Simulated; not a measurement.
# SiSbTe2: a closer look at a trial structure

Aim: for this structure of SiSbTe2, see whether it has a gap, which orbitals make up the states near it and how charge is shared.

Method: DFT PBE, scalar-relativistic, plane waves, PAW.

1 further run of the same task is left out (it didn't finish).

## Step 1: The starting structure

The structure is hexagonal, space group P6/mmm (No. 191). Conventional cell: a = 5.365 Å, b = 5.365 Å, c = 5.193 Å, α = 90.00°, β = 90.00°, γ = 120.00°. Si (site symmetry 6/mmm) has 2 Sb at 2.60 Å as nearest neighbours. Sb (site symmetry 6/mmm) is surrounded by 2 Si at 2.60 Å. Around Te (site symmetry -6m2) lie 3 Si at 3.10 Å and 3 Te at 3.10 Å.

Structure file:

```cif
data_structure
_symmetry_space_group_name_H-M 'P6/mmm'
_symmetry_Int_Tables_number 191
_cell_length_a 5.3647
_cell_length_b 5.3647
_cell_length_c 5.1928
_cell_angle_alpha 90.000
_cell_angle_beta 90.000
_cell_angle_gamma 120.000
_cell_volume 129.43
loop_
_atom_site_label
_atom_site_type_symbol
_atom_site_symmetry_multiplicity
_atom_site_Wyckoff_symbol
_atom_site_fract_x
_atom_site_fract_y
_atom_site_fract_z
_atom_site_occupancy
Si1 Si 1 a 0.00000 0.00000 0.00000 1
Sb1 Sb 1 b 0.00000 0.00000 0.50000 1
Te1 Te 2 c 0.33333 0.66667 0.00000 1
```

The cell was relaxed beforehand at this level, from a generated guess; it needn't be the stable form of this composition. At a tolerance of 0.05 Å it has space group P6/mmm (No. 191); it has 32.36 Å³/atom, an uncorrected energy of +0.66 eV/atom over the elements.

## Step 2: Static run: bands, density of states and charges

The input, input.yaml:

```yaml
crystal:
  lattice:
    - [5.3646914691, 0.0, 0.0]
    - [-2.6823457346, 4.6459590957, 0.0]
    - [0.0, 0.0, 5.1928202375]
  atoms:
    - { symbol: Si, position: [0.0, 0.0, 0.0] }
    - { symbol: Sb, position: [0.0, 0.0, 0.5] }
    - { symbol: Te, position: [0.3333333333, 0.6666666667, 0.0] }
    - { symbol: Te, position: [0.6666666667, 0.3333333333, 0.0] }
basis:
  ecutwfc: 420
kpoints:
  mp_grid: { grid: [12, 12, 10] }
  band_path:
    path:
      - [[0.0, 0.0, 0.0], [0.5, 0.0, 0.0], [0.33333333, 0.33333333, 0.0], [0.0, 0.0, 0.0], [0.0, 0.0, 0.5], [0.5, 0.0, 0.5], [0.33333333, 0.33333333, 0.5], [0.0, 0.0, 0.5]]
      - [[0.5, 0.0, 0.5], [0.5, 0.0, 0.0]]
      - [[0.33333333, 0.33333333, 0.5], [0.33333333, 0.33333333, 0.0]]
    npoints: 14
hamiltonian:
  xc: pbe
scf:
  occupations: { method: gaussian, width: 0.1 }
  n_extra_bands: 10
output:
  forces: true
  stress: true
  eigenvalues: true
  populations: true
  dos: { projected: true, de: 0.02, nscf_kmesh: { grid: [15, 15, 12] } }
  bader: true
```

The run is started by

```console
> dft run input.yaml --threads 1 --pin off --max-ram 2560MiB --backend cpu --events-out ev --progress --plain --runs-dir out
```

The program printed:

```text
Warning: RAYON_NUM_THREADS=1 ignored (pool sized by the plan → 1); use --threads N
scf.n_extra_bands = 10 over 26 filled bands (N_el = 51.0): the run solves 36 bands
Engine: dft, x86_64-unknown-linux-gnu
Pseudopotentials: kind: paw
Pseudopotential: Si, paw, valence charge 4, recommended cutoff 420 eV (normal), Si.paw
Pseudopotential: Sb, paw, valence charge 15, recommended cutoff 420 eV (normal), Sb.paw
Pseudopotential: Te, paw, valence charge 16, recommended cutoff 420 eV (normal), Te.paw
Functional definition: PBE
  parameter kappa = 0.804
  parameter beta = 0.06672455060314922
  exchange = pbe_x(kappa = kappa, mu = beta*pi^2/3)
  correlation = pbe_c(beta = beta)
Crystal: 4 atoms, lattice volume = 129.427 Å³
Basis set: ecut = 420 eV, 2567 PW (Γ), exchange–correlation on 72×72×72 points (8 copies of the dense FFT grid, shifted against one another)
Bands: 36, of which v1, the nominal top of the filled ones, is band 26 counted from 1 (25 counted from 0)
Symmetry: 24 space group operations
Space group: P6/mmm (ITA 191), of the structure as read, at distance tolerance 5.1e-5 Å
k-points: 114 of 1440
Non-local potential: Si, projectors of the file, l = 0: 2, l = 1: 2, l = 2: 2
Non-local potential: Sb, projectors of the file, l = 0: 2, l = 1: 2, l = 2: 2, l = 3: 2
Non-local potential: Te, projectors of the file, l = 0: 2, l = 1: 2, l = 2: 2, l = 3: 2
PAW form: soft (Blöchl's): semilocal exchange-correlation on the pseudo side does not see the compensation charge
PAW one-centre angular grid: Si, 110 points (default); XC on 64 Gauss nodes
PAW one-centre angular grid: Sb, 590 points (default); XC on 64 Gauss nodes
PAW one-centre angular grid: Te, 590 points (default); XC on 64 Gauss nodes
Initial density: superposition of atomic densities (neutral atoms: chi_scale 0, normalization atom), corrected by the library's trained network
Initial wavefunctions: pseudopotential atomic-orbital guess
Functional: x = pbe(κ = 0.804, μ = 0.2195149727645171), c = pbe(β = 0.06672455060314922)
SCF iter   1: F=—  HF=-21077.577131 eV  |F-HF|=—  |Δ(HF+E_count)|=         —  Δρ=3.94e-3  dr2=4.81e-2  ethr=1.77e-3  ⟨swp⟩=8.5  Hψ=20090  notcnv=0  defer=112
preconditioner: auto → LDOS  [metal: Δε(μ)=0.012 eV  Ē_g=9.650 eV  σ=0.100 eV  W_gap=0.07  n_scr=20 (ndim 8)  ℏωp=15.0 eV  f_vac=0.064  D(μ)=4.31/eV (n_scr^D=28)  β→1.0]
SCF iter   2: F=—  HF=-21077.571226 eV  |F-HF|=—  |Δ(HF+E_count)|=   5.91e-3  Δρ=1.62e-3  dr2=1.16e-2  ethr=9.43e-5  ⟨swp⟩=2.2  Hψ=6253  notcnv=0  defer=229
SCF iter   3: F=—  HF=-21077.569914 eV  |F-HF|=—  |Δ(HF+E_count)|=   1.31e-3  Δρ=7.13e-4  dr2=6.88e-4  ethr=2.27e-5  ⟨swp⟩=2.3  Hψ=4964  notcnv=0  defer=229
SCF iter   4: F=—  HF=-21077.569719 eV  |F-HF|=—  |Δ(HF+E_count)|=   1.95e-4  Δρ=1.18e-4  dr2=4.21e-5  ethr=1.35e-6  ⟨swp⟩=2.0  Hψ=5471  notcnv=0  defer=229
SCF iter   5: F=—  HF=-21077.569693 eV  |F-HF|=—  |Δ(HF+E_count)|=   2.58e-5  Δρ=4.16e-5  dr2=2.75e-6  ethr=8.26e-8  ⟨swp⟩=2.0  Hψ=5466  notcnv=0  defer=229
SCF iter   6: F=—  HF=-21077.569694 eV  |F-HF|=—  |Δ(HF+E_count)|=   9.23e-7  Δρ=1.35e-5  dr2=3.85e-7  ethr=5.39e-9  ⟨swp⟩=2.0  Hψ=5497  notcnv=0  defer=229
SCF iter   7: F=-21077.569694 eV  HF=-21077.569694 eV  |F-HF|=3.94e-9  |Δ(HF+E_count)|=   2.07e-8  Δρ=1.78e-6  dr2=9.15e-9  ethr=1.96e-10  ⟨swp⟩=11.5  Hψ=20876  notcnv=0
SCF 1 converged in 7 iterations: F = -21077.569694 eV  dr2 = 9.15e-9
NSCF: frozen V_eff on 129 k-points
NSCF: frozen V_eff on 189 k-points
SCF converged after 7 iterations
Free energy (F): -21077.569694 eV
Harris-Foulkes:  -21077.569694 eV  (|F-HF|=3.94e-9)
Internal energy: -21077.547620 eV  (E = F + TS)
E sigma→0 (E₀):  -21077.558657 eV
Entropy (-TS):   -0.022074 eV (-5.519 meV/atom)
Fermi energy:    7.310560 eV
--- Per-component energies (eV) ---
  E_band       = -767.609334
  E_kinetic    = 603.606054
  E_local      = -4749.700368  (includes V_loc(G=0)·N_el)
  E_nonlocal   = -233.381858
  E_hartree    = 2606.866008
  E_xc         = -439.889744
  E_vxc        = -347.934523  (∫ρ·V_xc dr)
  E_paw        = -14410.688281  (= ΣΔE_a)
  E_vpaw       = -1253.936337  (= ΣTr[D̂ρ^β])
  E_aug_tail   = -0.000343  (compensation charges beyond the density's cutoff)
  E_ewald      = -4454.359088
  E_smearing   = -0.022074  (= −TS)
  E_closure    = -0.000000  (closes the sum)
  Σ components = -21077.569694   (vs F -21077.569694, Δ=0.00e0)
--- Forces (eV/Å), atoms counted from 1 ---
  atom   1  Si     0.00000000    -0.00000000     0.00000000
  atom   2  Sb     0.00000000    -0.00000000     0.00000000
  atom   3  Te     0.00000000    -0.00000000     0.00000000
  atom   4  Te    -0.00000000     0.00000000     0.00000000
  max |Σ_I F_I| component: 1.58e-30 eV/Å
--- Stress (GPa, compression-positive) ---
       -0.000872       0.000000       0.000000
        0.000000      -0.000872       0.000000
        0.000000       0.000000      -0.002051
  P = ⅓ Tr σ = -0.0013 GPa (-0.013 kbar)
--- Band table (eV; the first three rows and the last of 114) ---
  k-point 0: bands = ["-29.8930", "-29.8930", "-29.8627", "-29.8627", "-29.7236", "-29.7236", "-29.7077", "-29.7077", "-29.6833", "-29.6471", "-21.7387", "-21.7347", "-21.7347", "-21.7065", "-21.7065", "-5.7681", "-2.0878", "-1.7913", "2.4896", "2.9296", "3.2083", "3.2083", "3.7766", "3.7766", "6.0260", "7.6360", "8.3585", "8.3585", "11.3980", "12.3824", "12.3824", "12.7981", "12.7981", "13.9243", "13.9243", "14.5281"]
  k-point 1: bands = ["-29.8930", "-29.8930", "-29.8627", "-29.8627", "-29.7236", "-29.7236", "-29.7077", "-29.7077", "-29.6833", "-29.6471", "-21.7385", "-21.7347", "-21.7347", "-21.7065", "-21.7065", "-5.7526", "-2.0919", "-1.7884", "1.8516", "3.2135", "3.2135", "3.6520", "3.8136", "3.8136", "6.0094", "7.5888", "8.1640", "8.1640", "11.6242", "12.5198", "12.5198", "12.9716", "12.9716", "13.3773", "13.3773", "15.2153"]
  k-point 2: bands = ["-29.8930", "-29.8930", "-29.8627", "-29.8627", "-29.7236", "-29.7236", "-29.7076", "-29.7076", "-29.6832", "-29.6471", "-21.7380", "-21.7347", "-21.7347", "-21.7065", "-21.7065", "-5.7107", "-2.1052", "-1.7807", "1.1822", "3.2273", "3.2273", "3.9182", "3.9182", "4.4415", "6.1449", "7.4701", "7.7172", "7.7172", "12.2435", "12.6204", "12.6204", "12.7596", "12.7596", "13.6661", "13.6661", "14.4415"]
  k-point 113: bands = ["-29.9111", "-29.8796", "-29.8796", "-29.8443", "-29.7252", "-29.7157", "-29.7157", "-29.7061", "-29.6632", "-29.6632", "-21.7368", "-21.7346", "-21.7346", "-21.7066", "-21.7066", "-3.9911", "-3.9911", "-1.9762", "-1.6183", "4.2614", "4.3601", "4.3601", "4.7819", "4.7819", "8.0233", "8.0233", "9.7250", "9.7769", "9.8030", "10.2882", "10.2882", "12.6622", "14.4222", "14.4222", "14.7895", "14.7895"]
--- Löwdin populations: 4 sites ---
  site symbol       q [e]
     0     Si      4.1437
     1     Sb     14.7725
     2     Te     15.9077
     3     Te     15.9077
  spilling = 0.005264 (of n_electrons = 51.000000)
--- Bader charges: 4 sites ---
  site symbol  charge [e]  shift [e]
     0     Si      0.1161     0.0019
     1     Sb      0.1145     0.0019
     2     Te     -0.1153     0.0000
     3     Te     -0.1153     0.0000
  estimated error of the sums over rays = 3.7e-4 e
```

It took 1.8 min on 1 thread of Intel Xeon Platinum 8259CL at 2.50GHz (Skylake/Cascade Lake), shared host; peak memory 0.86 GiB.

Site by site:

```tsv
atom	Löwdin electrons	Bader charge (e)	Bader volume (Å³)
Si1	4.14	+0.12	18.6
Sb2	14.77	+0.11	39.3
Te3	15.91	-0.12	35.8
Te4	15.91	-0.12	35.8
```

The Löwdin counts miss 0.27 of the 51 electrons, which the atomic orbitals do not span, so they are no charges.

From bands.tsv, the levels nearest the Fermi level at the path's corners, in eV from the Fermi level:

| point | band 22 | band 23 | band 24 | band 25 | band 26 | band 27 | band 28 | band 29 |
| --- | --- | --- | --- | --- | --- | --- | --- | --- |
| Γ | -4.10 | -3.53 | -3.53 | -1.28 | 0.33 | 1.05 | 1.05 | 4.09 |
| M | -2.06 | -1.55 | -0.80 | -0.75 | -0.13 | 0.26 | 0.88 | 2.44 |
| K | -2.93 | -2.29 | -1.59 | -1.59 | -0.07 | -0.07 | 2.45 | 3.16 |
| Γ | -4.10 | -3.53 | -3.53 | -1.28 | 0.33 | 1.05 | 1.05 | 4.09 |
| A | -3.03 | -3.03 | -2.59 | -0.60 | -0.60 | -0.12 | 2.14 | 2.31 |
| L | -1.46 | -1.40 | -0.92 | -0.51 | 0.95 | 1.15 | 1.75 | 2.33 |
| H | -2.95 | -2.53 | -2.53 | 0.71 | 0.71 | 2.41 | 2.47 | 2.49 |
| A | -3.03 | -3.03 | -2.59 | -0.60 | -0.60 | -0.12 | 2.14 | 2.31 |
| L | -1.46 | -1.40 | -0.92 | -0.51 | 0.95 | 1.15 | 1.75 | 2.33 |
| M | -2.06 | -1.55 | -0.80 | -0.75 | -0.13 | 0.26 | 0.88 | 2.44 |
| H | -2.95 | -2.53 | -2.53 | 0.71 | 0.71 | 2.41 | 2.47 | 2.49 |
| K | -2.93 | -2.29 | -1.59 | -1.59 | -0.07 | -0.07 | 2.45 | 3.16 |

Counts of states by energy window (eV from the Fermi level), total and by projection:

```
from  to  total  Si 3s  Si 3p  Sb 5p  Te 5p
  -8  -7   0.71   0.28   0.07   0.13   0.08
  -7  -6   0.62   0.19   0.08   0.09   0.10
  -6  -5   0.84   0.10   0.16   0.05   0.42
  -5  -4   1.92   0.05   0.43   0.19   1.15
  -4  -3   2.06   0.10   0.32   0.39   1.06
  -3  -2   2.26   0.08   0.29   0.38   1.31
  -2  -1   2.90   0.10   0.36   0.50   1.75
  -1   0   3.39   0.10   0.32   1.11   1.66
   0   1   3.78   0.11   0.25   1.64   1.58
   1   2   1.37   0.06   0.37   0.22   0.58
   2   3   2.04   0.04   0.95   0.16   0.65
   3   4   1.35   0.05   0.54   0.11   0.48
   4   5   1.76   0.03   0.33   0.08   0.34
   5   6   3.02   0.02   0.20   0.10   0.14
```

Below -8 eV lie 36 or so more states.

## Step 3: Changing settings: dr2_threshold 1.0e-08

The input, input.yaml:

```yaml
crystal:
  lattice:
    - [5.3646914691, 0.0, 0.0]
    - [-2.6823457346, 4.6459590957, 0.0]
    - [0.0, 0.0, 5.1928202375]
  atoms:
    - { symbol: Si, position: [0.0, 0.0, 0.0] }
    - { symbol: Sb, position: [0.0, 0.0, 0.5] }
    - { symbol: Te, position: [0.3333333333, 0.6666666667, 0.0] }
    - { symbol: Te, position: [0.6666666667, 0.3333333333, 0.0] }
basis:
  ecutwfc: 420
kpoints:
  mp_grid: { grid: [12, 12, 10] }
hamiltonian:
  xc: pbe
scf:
  occupations: { method: gaussian, width: 0.1 }
  convergence: { dr2_threshold: 1.0e-08 }
output:
  forces: true
  eigenvalues: true
  stress: true
```

The run is started by

```console
> dft run input.yaml --threads 1 --pin off --max-ram 2560MiB --backend cpu --events-out ev --progress --plain --runs-dir out
```

The program printed, shortened:

```text
Warning: output.stress: scf.convergence.dr2_threshold = 1e-8 eV is looser than the 4e-10 eV advised for a printed stress (1e-10 eV for each atom of the cell: 4). What an SCF threshold leaves in a stress goes as its square root, and in the free energy as the threshold itself, and one [...]
Warning: RAYON_NUM_THREADS=1 ignored (pool sized by the plan → 1); use --threads N
[...]
Pseudopotentials: kind: paw
Pseudopotential: Si, paw, valence charge 4, recommended cutoff 420 eV (normal), Si.paw
Pseudopotential: Sb, paw, valence charge 15, recommended cutoff 420 eV (normal), Sb.paw
Pseudopotential: Te, paw, valence charge 16, recommended cutoff 420 eV (normal), Te.paw
Functional definition: PBE
[...]
Crystal: 4 atoms, lattice volume = 129.427 Å³
Basis set: ecut = 420 eV, 2567 PW (Γ), exchange–correlation on 72×72×72 points (8 copies of the dense FFT grid, shifted against one another)
Bands: 31, of which v1, the nominal top of the filled ones, is band 26 counted from 1 (25 counted from 0)
Symmetry: 24 space group operations
Space group: P6/mmm (ITA 191), of the structure as read, at distance tolerance 5.1e-5 Å
k-points: 114 of 1440
[...]
SCF iter   1: F=—  HF=-21077.578440 eV  |F-HF|=—  |Δ(HF+E_count)|=         —  Δρ=3.94e-3  dr2=4.88e-2  ethr=1.77e-3  ⟨swp⟩=7.5  Hψ=15969  notcnv=0
[...]
SCF iter   8: F=-21077.569694 eV  HF=-21077.569694 eV  |F-HF|=7.28e-11  |Δ(HF+E_count)|=   1.46e-9  Δρ=5.91e-7  dr2=3.32e-10  ethr=1.96e-11  ⟨swp⟩=8.2  Hψ=15327  notcnv=0
[...]
SCF converged after 8 iterations
Free energy (F): -21077.569694 eV
[...]
E sigma→0 (E₀):  -21077.558657 eV
Entropy (-TS):   -0.022074 eV (-5.519 meV/atom)
Fermi energy:    7.310529 eV
[...]
--- Forces (eV/Å), atoms counted from 1 ---
  atom   1  Si     0.00000000    -0.00000000     0.00000000
  atom   2  Sb     0.00000000     0.00000000     0.00000000
  atom   3  Te     0.00000000    -0.00000000     0.00000000
  atom   4  Te    -0.00000000     0.00000000     0.00000000
[...]
--- Stress (GPa, compression-positive) ---
       -0.000872       0.000000       0.000000
       -0.000000      -0.000872       0.000000
        0.000000       0.000000      -0.002002
  P = ⅓ Tr σ = -0.0012 GPa (-0.012 kbar)
--- Band table (eV; the first three rows and the last of 114) ---
[...]
```

It took 24 s on 1 thread of Intel Xeon Platinum 8259CL at 2.50GHz (Skylake/Cascade Lake), shared host; peak memory 0.66 GiB.

```tsv
run	ending	energy change	pressure (GPa)	gap (eV)	force (eV/Å)	cycles	time
step 2	converged	0	0.0	0.00	0.00	7	1.8 min
variant	converged	0.0 meV/atom	0.0	0.00	0.00	8	24 s
```

Same state: the changed convergence setting leaves the energy within 0.5 meV/atom.

## Step 4: Summary of results

```
                 quantity                           value
                      gap                    none (metal)
states at the Fermi level            3.79 per eV per cell
            Bader charges  Si +0.12, Sb +0.11, Te -0.12 e
```

In words: There is no gap at this level. Of the projected weight within 0.25 eV of the Fermi level, the largest part is Te 5p (46 %) and Sb 5p (42 %). Bader charges reach 0.1 e, so charge transfer in this metal is small. These runs have no spin-orbit coupling; with Sb, Te it would split and shift bands.
